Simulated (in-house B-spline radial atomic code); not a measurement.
# Cn⁵⁺: excited configurations

How much energy does it take to promote electrons of Cn⁵⁺ to other shells? Each configuration is solved by itself and compared with the reference.

The numbers are computed with in-house B-spline radial atomic code version 1 (Dirac-Hartree-Fock, average of configuration, Fermi nucleus, basis-set limit), except any that are marked as measured or tabulated.

## Step 1: What is computed

* element: copernicium (Z = 112)
* charge: +5
* electrons: 107
* configuration: [Rn] 5f14 6d5 7s2
* Hamiltonian: Dirac-Coulomb
* nucleus: Fermi, rms radius 6.072 fm

The outer shells:

[Rn] 5f14 6d5 7s2
```
[Rn] core
5f [↑↓][↑↓][↑↓][↑↓][↑↓][↑↓][↑↓]
6d [↑ ][↑ ][↑ ][↑ ][↑ ]
7s [↑↓]
```

The boxes draw the filling by Hund's rule, which heavy ions in jj coupling don't follow; these runs average over all states of the configuration.

The configuration is taken from the isoelectronic series, and need not be the lowest at this charge.

Settings, as recorded:

```ini
Z = 112
electrons = 107.0
configuration = [Rn] 5f14 6d5 7s2
hamiltonian = dirac
method = hf
spin_polarised = False
nucleus = fermi
rms_radius = 6.071585889341805
mass_number = 285
atomic_mass = 285.177227
speed_of_light = 137.035999084
```

This reference run was done before. Its total energy is -47321.650812 hartree, and its levels are (the highest eight at most):

| orbital | occupation | energy (eV) | <r> (bohr) |
| --- | --- | --- | --- |
| 6s1/2 | 2 | -222.99 | 0.9306 |
| 6p1/2 | 2 | -179.02 | 0.9889 |
| 5f5/2 | 6 | -159.87 | 0.6978 |
| 5f7/2 | 8 | -153.32 | 0.7138 |
| 6p3/2 | 4 | -130.37 | 1.197 |
| 6d3/2 | 2 | -78.501 | 1.442 |
| 6d5/2 | 3 | -74.474 | 1.515 |
| 7s1/2 | 2 | -66.077 | 1.997 |

## Step 2: [Xe] 4f14 5d9 5f14 6s2 6p6 6d5 6g1 7s2

The settings differ from step 1 so:

```diff
@@ -2,3 +2,3 @@
 electrons = 107.0
-configuration = [Rn] 5f14 6d5 7s2
+configuration = [Xe] 4f14 5d9 5f14 6s2 6p6 6d5 6g1 7s2
 hamiltonian = dirac
```

From the run's result record (rounded, not every field):

```text
status: converged
iterations: 10
energy [hartree]: {"total": -47308.7020617, "kinetic": 67441.0201293, "nuclear": -130614.556077, "coulomb": 16533.904019, "exact_exchange": -669.070133036}
breit [hartree]: {"gaunt": 88.68297, "retardation": -8.96895, "frequency_dependence": -2.551189}
qed [hartree]: {"uehling": -30.98359, "wichmann_kroll": 1.957702}
recoil [hartree]: 0.04392611
orbitals [hartree, bohr; first row names the columns]:
  - ["name", "occ", "eps", "<r>"]
  - ["1s1/2", 2.0, -7074.439, 0.009823]
  - ["2s1/2", 2.0, -1448.4931, 0.040266]
  - ["2p1/2", 2.0, -1409.3396, 0.031272]
  - ["2p3/2", 4.0, -1010.7141, 0.044628]
  - ["3s1/2", 2.0, -394.3775, 0.10673]
  - ["3p1/2", 2.0, -375.54793, 0.098725]
  - ["3p3/2", 4.0, -278.54753, 0.12244]
  - ["3d3/2", 4.0, -249.44862, 0.1045]
  - ["3d5/2", 6.0, -232.9584, 0.11095]
  - ["4s1/2", 2.0, -116.96159, 0.22921]
  - ["4p1/2", 2.0, -107.74681, 0.22481]
  - ["4p3/2", 4.0, -79.881288, 0.26725]
  - ["4d3/2", 4.0, -65.579653, 0.25909]
  - ["4d5/2", 6.0, -61.054309, 0.27054]
  - ["5s1/2", 2.0, -33.461272, 0.45567]
  - ["5p1/2", 2.0, -29.26098, 0.46346]
  - ["5p3/2", 4.0, -21.323633, 0.54524]
  - ["4f5/2", 6.0, -42.335641, 0.2496]
  - ["4f7/2", 8.0, -41.021342, 0.2549]
  - ["5d3/2", 3.6, -15.204324, 0.57633]
  - ["5d5/2", 5.4, -14.051242, 0.60066]
  - ["5f5/2", 6.0, -6.5966802, 0.68804]
  - ["5f7/2", 8.0, -6.3487647, 0.70306]
  - ["6s1/2", 2.0, -8.8193634, 0.92016]
  - ["6p1/2", 2.0, -7.1752862, 0.97501]
  - ["6p3/2", 4.0, -5.310941, 1.1725]
  - ["6d3/2", 2.0, -3.3286238, 1.3895]
  - ["6d5/2", 3.0, -3.1616226, 1.4561]
  - ["6g7/2", 0.44444, -0.52187664, 6.7015]
  - ["6g9/2", 0.55556, -0.52258047, 6.6848]
  - ["7s1/2", 2.0, -2.7462055, 1.9197]
sum_r [bohr^k]: {"-1": 1167.092, "1": 55.74877, "2": 97.95771}
energy_minus_base [hartree]: 12.9487501
```

Run time: 2.4 s. Hardware: 1 thread, shared host.

energy_minus_base is the energy less that of the reference run.

Radial density 4πr²n(r) and radial functions P(r) = rR(r):

| r (bohr) | 4πr²n | 5d5/2 | 6d5/2 | 6g9/2 |
| --- | --- | --- | --- | --- |
| 0.00171 | 119.4 | 0.0002 | 0.0001 | 0.0000 |
| 0.00282 | 167.6 | 0.0008 | 0.0003 | 0.0000 |
| 0.00465 | 201.0 | 0.0032 | 0.0013 | 0.0000 |
| 0.00768 | 195.2 | 0.0122 | 0.0049 | 0.0000 |
| 0.0127 | 169.9 | 0.0433 | 0.0174 | 0.0000 |
| 0.0209 | 198.2 | 0.1351 | 0.0542 | 0.0000 |
| 0.0346 | 223.3 | 0.3490 | 0.1399 | 0.0000 |
| 0.0571 | 188.7 | 0.6221 | 0.2477 | 0.0002 |
| 0.0943 | 229.6 | 0.4624 | 0.1778 | 0.0015 |
| 0.156 | 160.0 | -0.5374 | -0.2242 | 0.0071 |
| 0.257 | 156.3 | -0.6843 | -0.2343 | 0.0239 |
| 0.424 | 72.88 | 1.0690 | 0.4606 | 0.0553 |
| 0.701 | 50.76 | 1.3025 | 0.0438 | 0.0929 |
| 1.16 | 18.15 | 0.2884 | -0.9361 | 0.1484 |
| 1.91 | 4.454 | 0.0123 | -0.6586 | 0.2661 |
| 3.16 | 0.3119 | 0.0001 | -0.1042 | 0.3250 |
| 5.21 | 0.03094 | 0.0000 | -0.0021 | -0.1767 |
| 8.60 | 0.1516 | 0.0000 | 0.0000 | -0.3888 |
| 14.2 | 0.001176 | 0.0000 | 0.0000 | -0.0341 |
| 23.5 | 3.717e-09 | 0.0000 | 0.0000 | -0.0001 |

Clear maxima of the radial density (full grid of the record): 0.0060, 0.035, 0.094, 0.20, 6.7 bohr.

## Step 3: Configuration [Xe] 4f14 5d9 5f14 6s2 6p6 6d5 7s2 10s1

The settings differ from step 2 so:

```diff
@@ -2,3 +2,3 @@
 electrons = 107.0
-configuration = [Xe] 4f14 5d9 5f14 6s2 6p6 6d5 6g1 7s2
+configuration = [Xe] 4f14 5d9 5f14 6s2 6p6 6d5 7s2 10s1
 hamiltonian = dirac
```

Main fields:

```text
status: converged
iterations: 10
energy [hartree]: {"total": -47308.7106806, "kinetic": 67441.1918464, "nuclear": -130609.811092, "coulomb": 16528.9822182, "exact_exchange": -669.073652822}
breit [hartree]: {"gaunt": 88.68349, "retardation": -8.969017, "frequency_dependence": -2.551175}
qed [hartree]: {"uehling": -30.98381, "wichmann_kroll": 1.957714}
recoil [hartree]: 0.04392599
orbitals [hartree, bohr; first row names the columns]:
  - ["name", "occ", "eps", "<r>"]
  - ["1s1/2", 2.0, -7074.483, 0.009823]
  - ["2s1/2", 2.0, -1448.5379, 0.040266]
  - ["2p1/2", 2.0, -1409.3841, 0.031272]
  - ["2p3/2", 4.0, -1010.7589, 0.044628]
  - ["3s1/2", 2.0, -394.42301, 0.10673]
  - ["3p1/2", 2.0, -375.59325, 0.098725]
  - ["3p3/2", 4.0, -278.59301, 0.12244]
  - ["3d3/2", 4.0, -249.49397, 0.1045]
  - ["3d5/2", 6.0, -233.0038, 0.11095]
  - ["4s1/2", 2.0, -117.00782, 0.22921]
  - ["4p1/2", 2.0, -107.79284, 0.22481]
  - ["4p3/2", 4.0, -79.927521, 0.26725]
  - ["4d3/2", 4.0, -65.625799, 0.25909]
  - ["4d5/2", 6.0, -61.100509, 0.27054]
  - ["5s1/2", 2.0, -33.508532, 0.45567]
  - ["5p1/2", 2.0, -29.307984, 0.46346]
  - ["5p3/2", 4.0, -21.370918, 0.54525]
  - ["4f5/2", 6.0, -42.381719, 0.2496]
  - ["4f7/2", 8.0, -41.067443, 0.2549]
  - ["5d3/2", 3.6, -15.251568, 0.57634]
  - ["5d5/2", 5.4, -14.09856, 0.60068]
  - ["5f5/2", 6.0, -6.6439741, 0.68806]
  - ["5f7/2", 8.0, -6.3960796, 0.70307]
  - ["6s1/2", 2.0, -8.8680751, 0.92011]
  - ["6p1/2", 2.0, -7.223513, 0.97503]
  - ["6p3/2", 4.0, -5.3593812, 1.1725]
  - ["6d3/2", 2.0, -3.3764159, 1.3888]
  - ["6d5/2", 3.0, -3.2092545, 1.4552]
  - ["7s1/2", 2.0, -2.7932991, 1.9161]
  - ["10s1/2", 1.0, -0.53078681, 8.5588]
sum_r [bohr^k]: {"-1": 1167.05, "1": 57.60425, "2": 127.2544}
energy_minus_base [hartree]: 12.9401312
```

It took 2.2 s on 1 thread, shared host.

## Step 4: Configuration [Xe] 4f14 5d10 5f14 6s2 6p5 6d5 7s2 7p1

The settings differ from step 3 so:

```diff
@@ -2,3 +2,3 @@
 electrons = 107.0
-configuration = [Xe] 4f14 5d9 5f14 6s2 6p6 6d5 7s2 10s1
+configuration = [Xe] 4f14 5d10 5f14 6s2 6p5 6d5 7s2 7p1
 hamiltonian = dirac
```

Main fields:

```text
status: converged
iterations: 10
energy [hartree]: {"total": -47318.2163163, "kinetic": 67447.3263717, "nuclear": -130687.93424, "coulomb": 16593.1463947, "exact_exchange": -670.75484279}
breit [hartree]: {"gaunt": 88.68841, "retardation": -8.970307, "frequency_dependence": -2.550201}
qed [hartree]: {"uehling": -30.98095, "wichmann_kroll": 1.957523}
recoil [hartree]: 0.0439151
orbitals [hartree, bohr; first row names the columns]:
  - ["name", "occ", "eps", "<r>"]
  - ["1s1/2", 2.0, -7073.7557, 0.009823]
  - ["2s1/2", 2.0, -1447.7887, 0.040266]
  - ["2p1/2", 2.0, -1408.6357, 0.031272]
  - ["2p3/2", 4.0, -1010.0117, 0.044629]
  - ["3s1/2", 2.0, -393.70907, 0.10674]
  - ["3p1/2", 2.0, -374.87508, 0.09873]
  - ["3p3/2", 4.0, -277.88482, 0.12245]
  - ["3d3/2", 4.0, -248.78119, 0.1045]
  - ["3d5/2", 6.0, -232.29366, 0.11096]
  - ["4s1/2", 2.0, -116.32935, 0.22924]
  - ["4p1/2", 2.0, -107.11529, 0.22484]
  - ["4p3/2", 4.0, -79.256256, 0.26732]
  - ["4d3/2", 4.0, -64.962224, 0.2589]
  - ["4d5/2", 6.0, -60.43903, 0.27033]
  - ["5s1/2", 2.0, -32.920285, 0.45656]
  - ["5p1/2", 2.0, -28.741541, 0.46485]
  - ["5p3/2", 4.0, -20.853582, 0.54753]
  - ["4f5/2", 6.0, -41.709456, 0.24973]
  - ["4f7/2", 8.0, -40.395999, 0.25504]
  - ["5d3/2", 4.0, -14.700446, 0.57914]
  - ["5d5/2", 6.0, -13.558391, 0.60412]
  - ["5f5/2", 6.0, -6.1670643, 0.69495]
  - ["5f7/2", 8.0, -5.9271887, 0.71062]
  - ["6s1/2", 2.0, -8.406908, 0.92506]
  - ["6p1/2", 1.6667, -6.823366, 0.98196]
  - ["6p3/2", 3.3333, -5.0144248, 1.1835]
  - ["6d3/2", 2.0, -3.0550453, 1.418]
  - ["6d5/2", 3.0, -2.8910379, 1.4863]
  - ["7s1/2", 2.0, -2.5559765, 1.9629]
  - ["7p1/2", 0.33333, -2.1349985, 2.17]
  - ["7p3/2", 0.66667, -1.775936, 2.5494]
sum_r [bohr^k]: {"-1": 1167.747, "1": 51.40363, "2": 52.91622}
energy_minus_base [hartree]: 3.43449553
```

Wall time 2 s (1 thread, shared host).

## Step 5: Run with [Rn] 5f14 6d4 6g1 7s2

The settings differ from step 4 so:

```diff
@@ -2,3 +2,3 @@
 electrons = 107.0
-configuration = [Xe] 4f14 5d10 5f14 6s2 6p5 6d5 7s2 7p1
+configuration = [Rn] 5f14 6d4 6g1 7s2
 hamiltonian = dirac
```

Main fields:

```text
status: converged
iterations: 10
energy [hartree]: {"total": -47319.4056115, "kinetic": 67450.7038789, "nuclear": -130679.332268, "coulomb": 16580.6539903, "exact_exchange": -671.431212569}
breit [hartree]: {"gaunt": 88.69926, "retardation": -8.971593, "frequency_dependence": -2.550879}
qed [hartree]: {"uehling": -30.98183, "wichmann_kroll": 1.957592}
recoil [hartree]: 0.04390619
orbitals [hartree, bohr; first row names the columns]:
  - ["name", "occ", "eps", "<r>"]
  - ["1s1/2", 2.0, -7073.8446, 0.009823]
  - ["2s1/2", 2.0, -1447.8993, 0.040267]
  - ["2p1/2", 2.0, -1408.7437, 0.031272]
  - ["2p3/2", 4.0, -1010.1243, 0.044629]
  - ["3s1/2", 2.0, -393.82692, 0.10674]
  - ["3p1/2", 2.0, -374.99373, 0.09873]
  - ["3p3/2", 4.0, -278.00294, 0.12245]
  - ["3d3/2", 4.0, -248.89796, 0.1045]
  - ["3d5/2", 6.0, -232.41047, 0.11096]
  - ["4s1/2", 2.0, -116.44733, 0.22924]
  - ["4p1/2", 2.0, -107.23398, 0.22483]
  - ["4p3/2", 4.0, -79.374596, 0.26731]
  - ["4d3/2", 4.0, -65.077762, 0.25891]
  - ["4d5/2", 6.0, -60.554396, 0.27033]
  - ["5s1/2", 2.0, -33.04024, 0.45653]
  - ["5p1/2", 2.0, -28.86185, 0.46453]
  - ["5p3/2", 4.0, -20.974386, 0.547]
  - ["4f5/2", 6.0, -41.825481, 0.24973]
  - ["4f7/2", 8.0, -40.51184, 0.25504]
  - ["5d3/2", 4.0, -14.819274, 0.57974]
  - ["5d5/2", 6.0, -13.675866, 0.60467]
  - ["6s1/2", 2.0, -8.5981463, 0.92754]
  - ["6p1/2", 2.0, -6.9677106, 0.98415]
  - ["6p3/2", 4.0, -5.1543628, 1.1871]
  - ["5f5/2", 6.0, -6.2924293, 0.69632]
  - ["5f7/2", 8.0, -6.0513788, 0.71217]
  - ["6d3/2", 1.6, -3.2381463, 1.4148]
  - ["6d5/2", 2.4, -3.0830223, 1.482]
  - ["6g7/2", 0.44444, -0.51956921, 6.781]
  - ["6g9/2", 0.55556, -0.52021517, 6.7654]
  - ["7s1/2", 2.0, -2.703698, 1.9444]
sum_r [bohr^k]: {"-1": 1167.67, "1": 55.40537, "2": 98.09195}
energy_minus_base [hartree]: 2.24520027
```

It took 2.3 s on 1 thread, shared host.

## Step 6: Run with [Xe] 4f14 5d10 5f14 6s2 6p5 6d5 7s2 9s1

The settings differ from step 5 so:

```diff
@@ -2,3 +2,3 @@
 electrons = 107.0
-configuration = [Rn] 5f14 6d4 6g1 7s2
+configuration = [Xe] 4f14 5d10 5f14 6s2 6p5 6d5 7s2 9s1
 hamiltonian = dirac
```

Main fields:

```text
status: converged
iterations: 10
energy [hartree]: {"total": -47317.1026685, "kinetic": 67446.1088265, "nuclear": -130661.955495, "coulomb": 16569.3704097, "exact_exchange": -670.62640923}
breit [hartree]: {"gaunt": 88.68601, "retardation": -8.969969, "frequency_dependence": -2.549977}
qed [hartree]: {"uehling": -30.98139, "wichmann_kroll": 1.957543}
recoil [hartree]: 0.04391607
orbitals [hartree, bohr; first row names the columns]:
  - ["name", "occ", "eps", "<r>"]
  - ["1s1/2", 2.0, -7073.9894, 0.009823]
  - ["2s1/2", 2.0, -1448.0188, 0.040266]
  - ["2p1/2", 2.0, -1408.8659, 0.031272]
  - ["2p3/2", 4.0, -1010.241, 0.044629]
  - ["3s1/2", 2.0, -393.93687, 0.10673]
  - ["3p1/2", 2.0, -375.1024, 0.09873]
  - ["3p3/2", 4.0, -278.11199, 0.12245]
  - ["3d3/2", 4.0, -249.00884, 0.1045]
  - ["3d5/2", 6.0, -232.52122, 0.11095]
  - ["4s1/2", 2.0, -116.55604, 0.22924]
  - ["4p1/2", 2.0, -107.34134, 0.22484]
  - ["4p3/2", 4.0, -79.482162, 0.26732]
  - ["4d3/2", 4.0, -65.188618, 0.2589]
  - ["4d5/2", 6.0, -60.665406, 0.27033]
  - ["5s1/2", 2.0, -33.145185, 0.45655]
  - ["5p1/2", 2.0, -28.965542, 0.46486]
  - ["5p3/2", 4.0, -21.077246, 0.54752]
  - ["4f5/2", 6.0, -41.935912, 0.24972]
  - ["4f7/2", 8.0, -40.622466, 0.25503]
  - ["5d3/2", 4.0, -14.924301, 0.57907]
  - ["5d5/2", 6.0, -13.782278, 0.60403]
  - ["5f5/2", 6.0, -6.3896693, 0.69468]
  - ["5f7/2", 8.0, -6.1497633, 0.71031]
  - ["6s1/2", 2.0, -8.6245392, 0.92477]
  - ["6p1/2", 1.6667, -7.0389571, 0.98208]
  - ["6p3/2", 3.3333, -5.2277085, 1.1822]
  - ["6d3/2", 2.0, -3.2612065, 1.4076]
  - ["6d5/2", 3.0, -3.0972372, 1.4744]
  - ["7s1/2", 2.0, -2.7189492, 1.9309]
  - ["9s1/2", 1.0, -0.77578564, 5.9007]
sum_r [bohr^k]: {"-1": 1167.515, "1": 54.75121, "2": 84.34586}
energy_minus_base [hartree]: 4.54814328
```

Run time: 2.1 s. Hardware: 1 thread, shared host.

## Step 7: Run with [Rn] 5f14 6d5 7s1 11p1

The settings differ from step 6 so:

```diff
@@ -2,3 +2,3 @@
 electrons = 107.0
-configuration = [Xe] 4f14 5d10 5f14 6s2 6p5 6d5 7s2 9s1
+configuration = [Rn] 5f14 6d5 7s1 11p1
 hamiltonian = dirac
```

Main fields:

```text
status: converged
iterations: 9
energy [hartree]: {"total": -47319.5737996, "kinetic": 67448.7222041, "nuclear": -130680.250769, "coulomb": 16583.3839499, "exact_exchange": -671.429184121}
breit [hartree]: {"gaunt": 88.69699, "retardation": -8.9715, "frequency_dependence": -2.551037}
qed [hartree]: {"uehling": -30.97879, "wichmann_kroll": 1.957419}
recoil [hartree]: 0.04390592
orbitals [hartree, bohr; first row names the columns]:
  - ["name", "occ", "eps", "<r>"]
  - ["1s1/2", 2.0, -7073.8136, 0.009823]
  - ["2s1/2", 2.0, -1447.8587, 0.040267]
  - ["2p1/2", 2.0, -1408.7059, 0.031272]
  - ["2p3/2", 4.0, -1010.0851, 0.044629]
  - ["3s1/2", 2.0, -393.78886, 0.10674]
  - ["3p1/2", 2.0, -374.95701, 0.09873]
  - ["3p3/2", 4.0, -277.9672, 0.12245]
  - ["3d3/2", 4.0, -248.86186, 0.1045]
  - ["3d5/2", 6.0, -232.37462, 0.11096]
  - ["4s1/2", 2.0, -116.4122, 0.22924]
  - ["4p1/2", 2.0, -107.20121, 0.22483]
  - ["4p3/2", 4.0, -79.34188, 0.26731]
  - ["4d3/2", 4.0, -65.046455, 0.25891]
  - ["4d5/2", 6.0, -60.523107, 0.27033]
  - ["5s1/2", 2.0, -33.008012, 0.4566]
  - ["5p1/2", 2.0, -28.834073, 0.46452]
  - ["5p3/2", 4.0, -20.945607, 0.54694]
  - ["4f5/2", 6.0, -41.793233, 0.24974]
  - ["4f7/2", 8.0, -40.479633, 0.25504]
  - ["5d3/2", 4.0, -14.792775, 0.57972]
  - ["5d5/2", 6.0, -13.649145, 0.60469]
  - ["6s1/2", 2.0, -8.5736226, 0.93186]
  - ["6p1/2", 2.0, -6.9635435, 0.98724]
  - ["6p3/2", 4.0, -5.1649656, 1.1898]
  - ["5f5/2", 6.0, -6.2669968, 0.69737]
  - ["5f7/2", 8.0, -6.025904, 0.71332]
  - ["6d3/2", 2.0, -3.2462878, 1.4239]
  - ["6d5/2", 3.0, -3.0924531, 1.4927]
  - ["7s1/2", 1.0, -2.7660287, 1.954]
  - ["11p1/2", 0.33333, -0.3538003, 12.628]
  - ["11p3/2", 0.66667, -0.33212308, 13.458]
sum_r [bohr^k]: {"-1": 1167.678, "1": 61.42569, "2": 237.1519}
energy_minus_base [hartree]: 2.07701219
```

It took 2.2 s on 1 thread, shared host.

## Step 8: The excitation energies

| net move | configuration | energy above the reference (eV) | largest <r> (bohr) |
| --- | --- | --- | --- |
| 7s → 11p | [Rn] 5f14 6d5 7s1 11p1 | 56.518 | 13.5 |
| 6d → 6g | [Rn] 5f14 6d4 6g1 7s2 | 61.095 | 6.78 |
| 6p → 7p | [Xe] 4f14 5d10 5f14 6s2 6p5 6d5 7s2 7p1 | 93.457 | 2.55 |
| 6p → 9s | [Xe] 4f14 5d10 5f14 6s2 6p5 6d5 7s2 9s1 | 123.76 | 5.90 |
| 5d → 10s | [Xe] 4f14 5d9 5f14 6s2 6p6 6d5 7s2 10s1 | 352.12 | 8.56 |
| 5d → 6g | [Xe] 4f14 5d9 5f14 6s2 6p6 6d5 6g1 7s2 | 352.35 | 6.70 |

Quantum defects of the promoted electron, δ = n − ζ/√(−2ε) with ζ = 6 and ε its orbital energy in hartree:

| promotion | δ |
| --- | --- |
| 7s → 11p | 3.717 |
| 6p → 9s | 4.183 |
| 5d → 10s | 4.177 |

The energies run from 56.518 eV (7s → 11p) to 352.35 eV (5d → 6g). 4 of them lie more than 2 % above the ionisation threshold that Koopmans' theorem gives (66.077 eV), where such states can decay by emitting an electron. Of those tabulated, the defect is largest for 9s (4.18) and least for 11p (3.72): low angular momentum penetrates the core, high angular momentum stays outside it. Two partly filled shells share a symmetry and can mix in the average, which may lower the energy, for: 6p → 7p; 5d → 10s; 5d → 6g. These are averages over configurations, without correlation, not spectroscopic levels.
